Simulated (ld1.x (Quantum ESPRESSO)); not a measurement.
# Gd: generating and testing a TM potential

Aim: build the potential from the settings below, then test how well it stands in for the atom: other configurations, scattering, ghost states and the plane-wave cutoff that it needs.

Program: ld1.x (Quantum ESPRESSO) 7.5. Reference atom: PBEsol, scalar-relativistic, spherical and spin-unpolarised. All values are calculated.

## Step 1: Settings

The settings as typed:

```
element                 : gadolinium (Gd, Z = 64)
type                    : norm-conserving Troullier–Martins (Kleinman–Bylander form)
frozen core             : [Xe]
valence charge          : 10
reference configuration : 4f7 5d1 6s2 6p0
partial waves           : 6s (bound): rc 3.10 bohr; 6p (bound, empty): rc 4.20 bohr; 4f (bound): rc 0.90 bohr; 5d (bound): rc 3.55 bohr
local potential         : the d channel
core correction         : a·sin(br)/r model core, default radius (core density twice the valence density)
```

An earlier all-electron run gives the scale for the radii.

All-electron outer shells of the reference configuration (PBEsol, scalar-relativistic, ld1.x):

| shell | level (eV) | outermost node (bohr) | outermost maximum (bohr) |
| --- | --- | --- | --- |
| 5s | -49.77 | 0.65 | 1.20 |
| 5p | -27.28 | 0.70 | 1.35 |
| 4f | -8.73 | – | 0.56 |
| 6s | -4.15 | 1.60 | 3.37 |
| 5d | -2.56 | 0.79 | 1.97 |
| 6p | -1.31 | 1.92 | 4.55 |

## Step 2: The generation run

Input file Gd.in:

```
 &input
   title='Gd', zed=64., rel=1, dft='PBESOL', iswitch=3,
   config='[Xe] 4f7 5d1 6s2 6p0',
   nld=4, rlderiv=4.55, eminld=-3.0, emaxld=5.0, deld=0.02
 /
 &inputp
   pseudotype=2, tm=.true., lloc=2,
   nlcc=.true.,
   file_pseudopw='Gd.UPF', file_wfcaegen='ae.wfc', file_wfcncgen='nc.wfc', file_beta='beta', file_chi='chi'
 /
4
6S  1  0   2.00   0.00  3.10  3.10  0.0
6P  2  1   0.00   0.00  4.20  4.20  0.0
4F  4  3   7.00   0.00  0.90  0.90  0.0
5D  3  2   1.00   0.00  3.55  3.55  0.0
 &test
   configts(1)='4f7 5d1 6s2 6p0'
 /
```

On the command line:

```console
$ ld1.x < Gd.in > Gd.out
```

Output in Gd.out (without the banner and most projector matrices):

```text
     Program LD1 v.7.5
     --------------------------- All-electron run ----------------------------

     Gd
     scalar relativistic calculation

     atomic number is 64.00
     dft =PBESOL   lsd =0 sic =0 latt =0  beta=0.20 tr2=1.0E-14
     Exchange-correlation= PBESOL
                           (   1   4  10   8   0   0   0)
     mesh =1263 r(mesh) = 101.10069 a.u. xmin = -7.00 dx = 0.01250
     1 Ry =  13.60569312 eV, c = 137.03599908

     n l     nl                  e(Ry)          e(Ha)          e(eV)
     1 0     1S 1( 2.00)     -3681.1082     -1840.5541    -50084.0283
     2 0     2S 1( 2.00)      -607.8238      -303.9119     -8269.8645
     2 1     2P 1( 6.00)      -540.9448      -270.4724     -7359.9289
     3 0     3S 1( 2.00)      -134.7338       -67.3669     -1833.1461
     3 1     3P 1( 6.00)      -114.0191       -57.0095     -1551.3088
     4 0     4S 1( 2.00)       -27.1206       -13.5603      -368.9943
     4 1     4P 1( 6.00)       -20.2917       -10.1458      -276.0820
     3 2     3D 1(10.00)       -86.6671       -43.3336     -1179.1664
     5 0     5S 1( 2.00)        -3.6577        -1.8288       -49.7655
     5 1     5P 1( 6.00)        -2.0047        -1.0023       -27.2750
     4 2     4D 1(10.00)       -10.8480        -5.4240      -147.5952
     4 3     4F 1( 7.00)        -0.6418        -0.3209        -8.7323
     5 2     5D 1( 1.00)        -0.1878        -0.0939        -2.5545
     6 0     6S 1( 2.00)        -0.3049        -0.1525        -4.1484
     6 1     6P 1( 0.00)        -0.0966        -0.0483        -1.3144

     final scf error:  9.2E-15 reached in  33 iterations

     Etot =  -22534.555288 Ry,  -11267.277644 Ha, -306598.243909 eV

     Ekin =   24197.859601 Ry,   12098.929801 Ha,  329228.651965 eV
     Encl =  -54979.479472 Ry,  -27489.739736 Ha, -748033.925757 eV
     Eh   =    8736.374038 Ry,    4368.187019 Ha,  118864.424166 eV
     Exc  =    -489.309455 Ry,    -244.654727 Ha,   -6657.394283 eV

     normalization and overlap integrals

     s(1S/1S) =  1.000000  <r> =   0.0219  <r2> =    0.0007  r(max) =   0.0140
     s(2S/2S) =  1.000000  <r> =   0.0933  <r2> =    0.0103  r(max) =   0.0794
     s(2P/2P) =  1.000000  <r> =   0.0824  <r2> =    0.0083  r(max) =   0.0642
     s(3S/3S) =  1.000000  <r> =   0.2445  <r2> =    0.0683  r(max) =   0.2239
     s(3P/3P) =  1.000000  <r> =   0.2431  <r2> =    0.0685  r(max) =   0.2212
     s(4S/4S) =  1.000000  <r> =   0.5529  <r2> =    0.3451  r(max) =   0.5174
     s(4P/4P) =  1.000000  <r> =   0.5853  <r2> =    0.3896  r(max) =   0.5372
     s(3D/3D) =  1.000000  <r> =   0.2212  <r2> =    0.0575  r(max) =   0.1811
     s(5S/5S) =  1.000000  <r> =   1.3320  <r2> =    1.9961  r(max) =   1.1956
     s(5P/5P) =  1.000000  <r> =   1.5610  <r2> =    2.7705  r(max) =   1.3547
     s(4D/4D) =  1.000000  <r> =   0.6361  <r2> =    0.4694  r(max) =   0.5577
     s(4F/4F) =  1.000000  <r> =   0.8660  <r2> =    0.9897  r(max) =   0.5647
     s(5D/5D) =  1.000000  <r> =   2.8391  <r2> =    9.9858  r(max) =   1.9711
     s(6S/6S) =  1.000000  <r> =   3.9712  <r2> =   17.9125  r(max) =   3.3741
     s(6P/6P) =  1.000000  <r> =   5.5753  <r2> =   35.9320  r(max) =   4.5545

     ------------------------ End of All-electron run ------------------------

     --------------------- Generating NC pseudopotential ---------------------

      Generating local pot.: lloc=2, matching radius rcloc =   3.5500

      Computing core charge for nlcc:

       r > 2.23 : true rho core
       r < 2.23 : rho core = a sin(br)/r    a=   1.89  b=   1.21

      Integrated core pseudo-charge :   4.47

      Wfc   6S  rcut= 3.130  Using Troullier-Martins method

      Wfc   6P  rcut= 4.225  Using Troullier-Martins method

      Wfc   4F  rcut= 0.897  Using Troullier-Martins method

     ------------------- End of pseudopotential generation -------------------

     [... the all-electron block is printed once more ...]


     Computing logarithmic derivative in   4.52622

       Warning: n=4, l=3 expected 0 nodes, found 1
       Setting wfc to zero for this iteration
       (This warning will only be printed once per wavefunction)

     Computing logarithmic derivative in   4.52622
     Computing the partial wave expansion
     R is outside the sphere for l=    0 j= 0.00
     R is outside the sphere for l=    1 j= 0.00
       no projector for channel:   2
     R is outside the sphere for l=    3 j= 0.00

     ---------------------- Testing the pseudopotential ----------------------

     Gd
     scalar relativistic calculation

     atomic number is 64.00   valence charge is 10.00
     dft =PBESOL   lsd =0 sic =0 latt =0  beta=0.20 tr2=1.0E-14
     mesh =1263 r(mesh) = 101.10069 xmin = -7.00 dx = 0.01250

     n l     nl             e AE (Ry)        e PS (Ry)    De AE-PS (Ry)
     4 3     4F   1( 7.00)       -0.64181       -0.64163       -0.00019
     3 2     5D   1( 1.00)       -0.18776       -0.18776        0.00000
     1 0     6S   1( 2.00)       -0.30490       -0.30490        0.00000
     2 1     6P   1( 0.00)       -0.09660       -0.09660       -0.00000

     eps = 4.7E-15  iter = 12

     Etot =  -22534.555288 Ry,  -11267.277644 Ha, -306598.243909 eV
     Etotps =   -73.997927 Ry,     -36.998963 Ha,   -1006.793082 eV

     Ekin =     249.818305 Ry,     124.909153 Ha,    3398.951195 eV
     Encl =    -161.829465 Ry,     -80.914732 Ha,   -2201.802033 eV
     Ehrt =      68.498123 Ry,      34.249061 Ha,     931.964438 eV
     Ecxc =     -17.225282 Ry,      -8.612641 Ha,    -234.361901 eV
     (Ecc =      -3.201076 Ry,      -1.600538 Ha,     -43.552854 eV)
     Epseu=    -213.259608 Ry,    -106.629804 Ha,   -2901.544781 eV

     ---------------------- End of pseudopotential test ----------------------
```

Wall time 2 s (1 thread of Neoverse-V2, shared host). (Generation and the later configuration tests together.)

All-electron and pseudo partial waves u(r) = r·R(r), from the program's wave files:

| r (bohr) | 6p AE | 6p PS |
| --- | --- | --- |
| 0.210 | -0.0636 | 0.0014 |
| 0.420 | 0.1077 | 0.0058 |
| 0.630 | 0.0395 | 0.0132 |
| 0.840 | -0.0986 | 0.0238 |
| 1.050 | -0.1790 | 0.0378 |
| 1.260 | -0.1902 | 0.0555 |
| 1.470 | -0.1529 | 0.0771 |
| 1.680 | -0.0885 | 0.1028 |
| 1.890 | -0.0129 | 0.1326 |
| 2.100 | 0.0642 | 0.1664 |
| 2.310 | 0.1374 | 0.2035 |
| 2.520 | 0.2038 | 0.2429 |
| 2.730 | 0.2623 | 0.2832 |
| 2.940 | 0.3128 | 0.3225 |
| 3.150 | 0.3554 | 0.3592 |
| 3.360 | 0.3904 | 0.3915 |
| 3.570 | 0.4182 | 0.4184 |
| 3.780 | 0.4394 | 0.4394 |
| 3.990 | 0.4546 | 0.4546 |
| 4.200 | 0.4643 | 0.4643 |
| 4.410 | 0.4692 | 0.4692 |
| 4.620 | 0.4699 | 0.4699 |
| 4.830 | 0.4668 | 0.4668 |
| 5.040 | 0.4606 | 0.4606 |
| 5.250 | 0.4519 | 0.4519 |
| 5.460 | 0.4411 | 0.4411 |

## Step 3: Configuration tests

Input file Gd.test.in:

```
 &input
   title='Gd', zed=64., rel=1, dft='PBESOL', iswitch=2,
   config='[Xe] 4f7 5d1 6s2 6p0'
 /
 &test
   file_pseudo='Gd.UPF', nconf=8,
   configts(1)='4f7 5d1 6s2 6p0',
   configts(2)='4f7 5d1 6s1 6p0',
   configts(3)='4f7 5d1 6s0 6p0',
   configts(4)='4f7 5d0 6s0 6p0',
   configts(5)='4f7 5d1 6s1 6p1',
   configts(6)='4f7 5d1.5 6s1.5 6p0',
   configts(7)='4f7 5d1 6s0 6p1',
   configts(8)='4f6 5d2 6s1 6p0'
 /
```

On the command line:

```console
$ ld1.x < Gd.test.in > Gd.test.out
```

Gd.test.out, the pseudopotential blocks, each with the warnings that came before it:

```text
     Warning: n=4, l=3 expected 0 nodes, found 1
     ---------------------- Testing the pseudopotential ----------------------

     Gd
     scalar relativistic calculation

     atomic number is 64.00   valence charge is 10.00
     dft =PBESOL   lsd =0 sic =0 latt =0  beta=0.20 tr2=1.0E-14
     mesh =1263 r(mesh) = 101.10069 xmin = -7.00 dx = 0.01250

     n l     nl             e AE (Ry)        e PS (Ry)    De AE-PS (Ry)
     4 3     4F   1( 7.00)       -0.64181       -0.64163       -0.00019
     3 2     5D   1( 1.00)       -0.18776       -0.18776        0.00000
     1 0     6S   1( 2.00)       -0.30490       -0.30490        0.00000
     2 1     6P   1( 0.00)       -0.09660       -0.09660        0.00000

     eps = 4.7E-15  iter = 13

     Etot =  -22534.555288 Ry,  -11267.277644 Ha, -306598.243910 eV
     Etotps =   -73.997927 Ry,     -36.998963 Ha,   -1006.793081 eV

     Ekin =     249.818307 Ry,     124.909153 Ha,    3398.951219 eV
     Encl =    -161.829464 Ry,     -80.914732 Ha,   -2201.802026 eV
     Ehrt =      68.498122 Ry,      34.249061 Ha,     931.964432 eV
     Ecxc =     -17.225282 Ry,      -8.612641 Ha,    -234.361901 eV
     (Ecc =      -3.201076 Ry,      -1.600538 Ha,     -43.552854 eV)
     Epseu=    -213.259610 Ry,    -106.629805 Ha,   -2901.544806 eV

     ---------------------- End of pseudopotential test ----------------------

     ---------------------- Testing the pseudopotential ----------------------

     Gd
     [...]
     n l     nl             e AE (Ry)        e PS (Ry)    De AE-PS (Ry)
     4 3     4F   1( 7.00)       -1.10870       -1.10593       -0.00277
     3 2     5D   1( 1.00)       -0.61987       -0.62124        0.00137
     1 0     6S   1( 1.00)       -0.68328       -0.68453        0.00126
     2 1     6P   1( 0.00)       -0.41955       -0.42528        0.00573  !

     eps = 2.4E-15  iter = 10

     Etot =  -22534.064788 Ry,  -11267.032394 Ha, -306591.570324 eV
     Etotps =   -73.506820 Ry,     -36.753410 Ha,   -1000.111237 eV
     dEtot_ae =       0.490500 Ry
     dEtot_ps =       0.491107 Ry,   Delta E=      -0.000607 Ry

     [...]
     ---------------------- End of pseudopotential test ----------------------

     Warning: n=2, l=1 expected 0 nodes, found 1
     ---------------------- Testing the pseudopotential ----------------------

     Gd
     [...]
     n l     nl             e AE (Ry)        e PS (Ry)    De AE-PS (Ry)
     4 3     4F   1( 7.00)       -1.65336       -1.65042       -0.00294
     3 2     5D   1( 1.00)       -1.11266       -1.11910        0.00644  !
     1 0     6S   1( 0.00)       -1.09309       -1.09902        0.00593  !
     2 1     6P   1( 0.00)       -0.77495       -0.90202        0.12707  !

     eps = 1.7E-15  iter =  9

     Etot =  -22533.179447 Ry,  -11266.589724 Ha, -306579.524642 eV
     Etotps =   -72.618011 Ry,     -36.309005 Ha,    -988.018368 eV
     dEtot_ae =       1.375841 Ry
     dEtot_ps =       1.379916 Ry,   Delta E=      -0.004075 Ry

     [...]
     ---------------------- End of pseudopotential test ----------------------

     Warning: n=1, l=0 expected 0 nodes, found 1
     ---------------------- Testing the pseudopotential ----------------------

     Gd
     [...]
     n l     nl             e AE (Ry)        e PS (Ry)    De AE-PS (Ry)
     4 3     4F   1( 7.00)       -2.48022       -2.52197        0.04175  !
     3 2     5D   1( 0.00)       -1.81129       -1.83673        0.02545  !
     1 0     6S   1( 0.00)       -1.64208       -1.94453        0.30245  !
     2 1     6P   1( 0.00)       -1.24755       -1.24755        0.00000

     eps = 2.6E-16  iter =  7

     Etot =  -22531.724731 Ry,  -11265.862365 Ha, -306559.732218 eV
     Etotps =   -71.147728 Ry,     -35.573864 Ha,    -968.014148 eV
     dEtot_ae =       2.830557 Ry
     dEtot_ps =       2.850199 Ry,   Delta E=      -0.019642 Ry

     [...]
     ---------------------- End of pseudopotential test ----------------------

     ---------------------- Testing the pseudopotential ----------------------

     Gd
     [...]
     n l     nl             e AE (Ry)        e PS (Ry)    De AE-PS (Ry)
     4 3     4F   1( 7.00)       -0.73748       -0.73664       -0.00084
     3 2     5D   1( 1.00)       -0.26261       -0.26268        0.00007
     1 0     6S   1( 1.00)       -0.35865       -0.35811       -0.00055
     2 1     6P   1( 1.00)       -0.14083       -0.14001       -0.00082

     eps = 7.9E-15  iter = 21

     Etot =  -22534.342241 Ry,  -11267.171120 Ha, -306595.345254 eV
     Etotps =   -73.784554 Ry,     -36.892277 Ha,   -1003.890001 eV
     dEtot_ae =       0.213047 Ry
     dEtot_ps =       0.213372 Ry,   Delta E=      -0.000325 Ry

     [...]
     ---------------------- End of pseudopotential test ----------------------

     ---------------------- Testing the pseudopotential ----------------------

     Gd
     [...]
     n l     nl             e AE (Ry)        e PS (Ry)    De AE-PS (Ry)
     4 3     4F   1( 7.00)       -0.58518       -0.57332       -0.01186  !
     3 2     5D   1( 1.50)       -0.15565       -0.15407       -0.00158
     1 0     6S   1( 1.50)       -0.28673       -0.28704        0.00031
     2 1     6P   1( 0.00)       -0.08809       -0.08904        0.00095

     eps = 9.3E-15  iter = 14

     Etot =  -22534.493187 Ry,  -11267.246593 Ha, -306597.398981 eV
     Etotps =   -73.935240 Ry,     -36.967620 Ha,   -1005.940192 eV
     dEtot_ae =       0.062101 Ry
     dEtot_ps =       0.062686 Ry,   Delta E=      -0.000585 Ry

     [...]
     ---------------------- End of pseudopotential test ----------------------

     ---------------------- Testing the pseudopotential ----------------------

     Gd
     [...]
     n l     nl             e AE (Ry)        e PS (Ry)    De AE-PS (Ry)
     4 3     4F   1( 7.00)       -1.20104       -1.13130       -0.06974  !
     3 2     5D   1( 1.00)       -0.69063       -0.65725       -0.03338  !
     1 0     6S   1( 0.00)       -0.73326       -0.71371       -0.01956  !
     2 1     6P   1( 1.00)       -0.46839       -0.45865       -0.00974  !

     eps = 2.7E-15  iter = 14

     Etot =  -22533.800464 Ry,  -11266.900232 Ha, -306587.974014 eV
     Etotps =   -73.249485 Ry,     -36.624743 Ha,    -996.610015 eV
     dEtot_ae =       0.754823 Ry
     dEtot_ps =       0.748442 Ry,   Delta E=       0.006382 Ry

     [...]
     ---------------------- End of pseudopotential test ----------------------

     BEWARE! Errors in PS-KS equations
     Warning: n=3, l=2 expected 0 nodes, found 1
     ---------------------- Testing the pseudopotential ----------------------

     Gd
     [...]
     n l     nl             e AE (Ry)        e PS (Ry)    De AE-PS (Ry)
     4 3     4F   1( 6.00)       -1.60250       -2.36966        0.76716  !
     3 2     5D   1( 2.00)       -0.71768       -1.26135        0.54367  !
     1 0     6S   1( 1.00)       -0.72141       -0.71183       -0.00957  !
     2 1     6P   1( 0.00)       -0.43871       -0.43871        0.00000

     eps = 7.4E-15  iter = 70

     Etot =  -22533.379338 Ry,  -11266.689669 Ha, -306582.244291 eV
     Etotps =   -72.520626 Ry,     -36.260313 Ha,    -986.693388 eV
     dEtot_ae =       1.175950 Ry
     dEtot_ps =       1.477300 Ry,   Delta E=      -0.301350 Ry

     [...]
     ---------------------- End of pseudopotential test ----------------------
```

1 test gave no usable energy difference (4f6 5d2 6s1 6p0).

Energies count from the reference configuration 4f7 5d1 6s2 6p0; the error is all-electron less pseudo. A star marks tests that logged a warning.

```csv
valence configuration,charge,ΔE all-electron (eV),error AE − PS (meV)
4f7 5d1 6s1 6p0,+1,6.674,-8.3
4f7 5d1 6s0 6p0 *,+2,18.719,-55
4f7 5d0 6s0 6p0 *,+3,38.512,-267
4f7 5d1 6s1 6p1,0,2.899,-4.4
4f7 5d1.5 6s1.5 6p0,0,0.845,-8.0
4f7 5d1 6s0 6p1,+1,10.270,+87
```

## Step 4: Logarithmic derivatives

Taken from the files of the generation run. The phase is arctan(r·u′/u) with u = r·R, unwrapped, with energies in Ry. A pole is an energy at which the radial function vanishes at the test radius. The pseudo phase is shifted by a multiple of π to meet the all-electron one at the reference energy. Levels narrower than the energy grid can be missing from the poles. The last column is the largest difference on the grid between −1 and +1 Ry.

```tsv
channel	radius (bohr)	reference (Ry)	poles AE	poles PS	window around the reference with phases within 0.05 rad (Ry)	largest difference near zero (rad)
s	4.53	-0.30	0.12, 2.86	-1.35, 0.12, 2.61	-1.3 to 1.1	0.006
p	4.53	-0.10	-2.01, 0.69, 3.64	0.13, 0.78, 3.54	-2.0 to 0.0	3.116
d	4.53	-0.19	-0.07, 1.82	-0.07, 1.91	below 0.5	0.138
f	4.53	-0.64	-0.65, 1.40, 3.69	-0.65, 1.43, 3.88	below 0.5	0.070
```

Phases (rad) along the scan:

| E (Ry) | p AE | p PS | s AE | s PS |
| --- | --- | --- | --- | --- |
| -3.00 | 1.436 | -1.705 | 1.433 | 4.575 |
| -2.52 | 1.421 | -1.719 | 1.418 | 4.559 |
| -2.04 | 1.378 | -1.739 | 1.396 | 4.537 |
| -1.56 | -1.765 | -1.768 | 1.360 | 4.500 |
| -1.08 | -1.818 | -1.821 | 1.285 | 1.286 |
| -0.60 | -1.949 | -1.955 | 0.944 | 0.945 |
| -0.12 | -2.941 | -2.942 | -1.387 | -1.387 |
| 0.36 | -4.558 | -7.656 | -1.668 | -1.668 |
| 0.84 | -4.756 | -7.872 | -1.874 | -1.880 |
| 1.32 | -4.895 | -7.996 | -3.201 | -3.396 |
| 1.80 | -5.339 | -8.284 | -4.468 | -4.506 |
| 2.28 | -7.434 | -10.447 | -4.631 | -4.657 |
| 2.76 | -7.725 | -10.861 | -4.701 | -4.734 |
| 3.24 | -7.811 | -10.958 | -4.753 | -4.820 |
| 3.72 | -7.862 | -11.015 | -4.811 | -5.137 |
| 4.20 | -7.907 | -11.074 | -4.923 | -7.576 |
| 4.68 | -7.966 | -11.183 | -5.609 | -7.777 |

## Step 5: Cutoff and ghost test in a Bessel basis

A separate test, outside the generator: the pseudo-atom's Hamiltonian at the reference potential is diagonalised in spherical Bessel functions j_l(qr) that vanish at 20 bohr, with q² up to the cutoff.

All-electron valence levels (Ry): 6s -0.3049, 6p -0.0966, 4f -0.6418, 5d -0.1878. The lowest levels of each channel (Ry) by cutoff; the last column sums, over occupied levels, occupation times the distance from the level at 400 Ry. A positive value at high cutoff is not a bound level.

| cutoff (Ry) | s #1 | s #2 | p #1 | f #1 | d #1 | Σ f·Δε (mRy) |
| --- | --- | --- | --- | --- | --- | --- |
| 8 | -1.2078 | -0.3042 | -0.0966 | 0.0975 | -0.1527 | 5208.0 |
| 25 | -1.3413 | -0.3049 | -0.0966 | 0.0975 | -0.1878 | 5171.5 |
| 50 | -1.3414 | -0.3049 | -0.0966 | 0.0975 | -0.1878 | 5171.5 |
| 100 | -1.3414 | -0.3049 | -0.0966 | 0.0975 | -0.1878 | 5171.4 |
| 180 | -1.3414 | -0.3049 | -0.0966 | 0.0974 | -0.1878 | 5170.6 |
| 400 | -1.3414 | -0.3049 | -0.0966 | -0.6412 | -0.1878 | 0.0 |

The sum stays within 10 mRy only somewhere over 300 Ry and within 1 mRy only somewhere over 300 Ry. The sum leaves out empty levels, which can need more. Ghost test: ghost state, bound below the all-electron valence or empty levels of the same l: s at -18.3 eV.

## Step 6: Summary of results

| quantity | value |
| --- | --- |
| cutoffs for 10 and 1 mRy, occupied levels | over 300 Ry and over 300 Ry |
| bound ghosts | s at -18.25 eV |
| largest test error (AE − PS) | -267 meV, for 4f7 5d0 6s0 6p0 (one of 4 tests with a warning) (1 test unsolved) |
| largest phase difference near zero energy, channels read | 3.116 rad |

What this shows: It has a bound ghost (s), a state that the atom doesn't have, and that rules the file out. By total energies transferability is poor: the largest error is 267 meV on 38.5 eV, for 4f7 5d0 6s0 6p0. Of the tests 1 gave no usable energy difference, which is a warning in itself. By its cutoff, over 300 Ry for the looser tolerance, it is very hard. The slowest occupied level is 4f: taken alone it needs over 300 Ry to come within 1 mRy, against 15 Ry for 5d. Of the channels read, p scatters worst near zero energy, by up to 3.12 rad. A step near π is an extra or missing state, not a misfit of shape. The pseudo curves have poles with no partner nearby in the atom's: s at -1.35 Ry, p at 0.13 Ry. At positive energy that is a spurious or a displaced resonance.
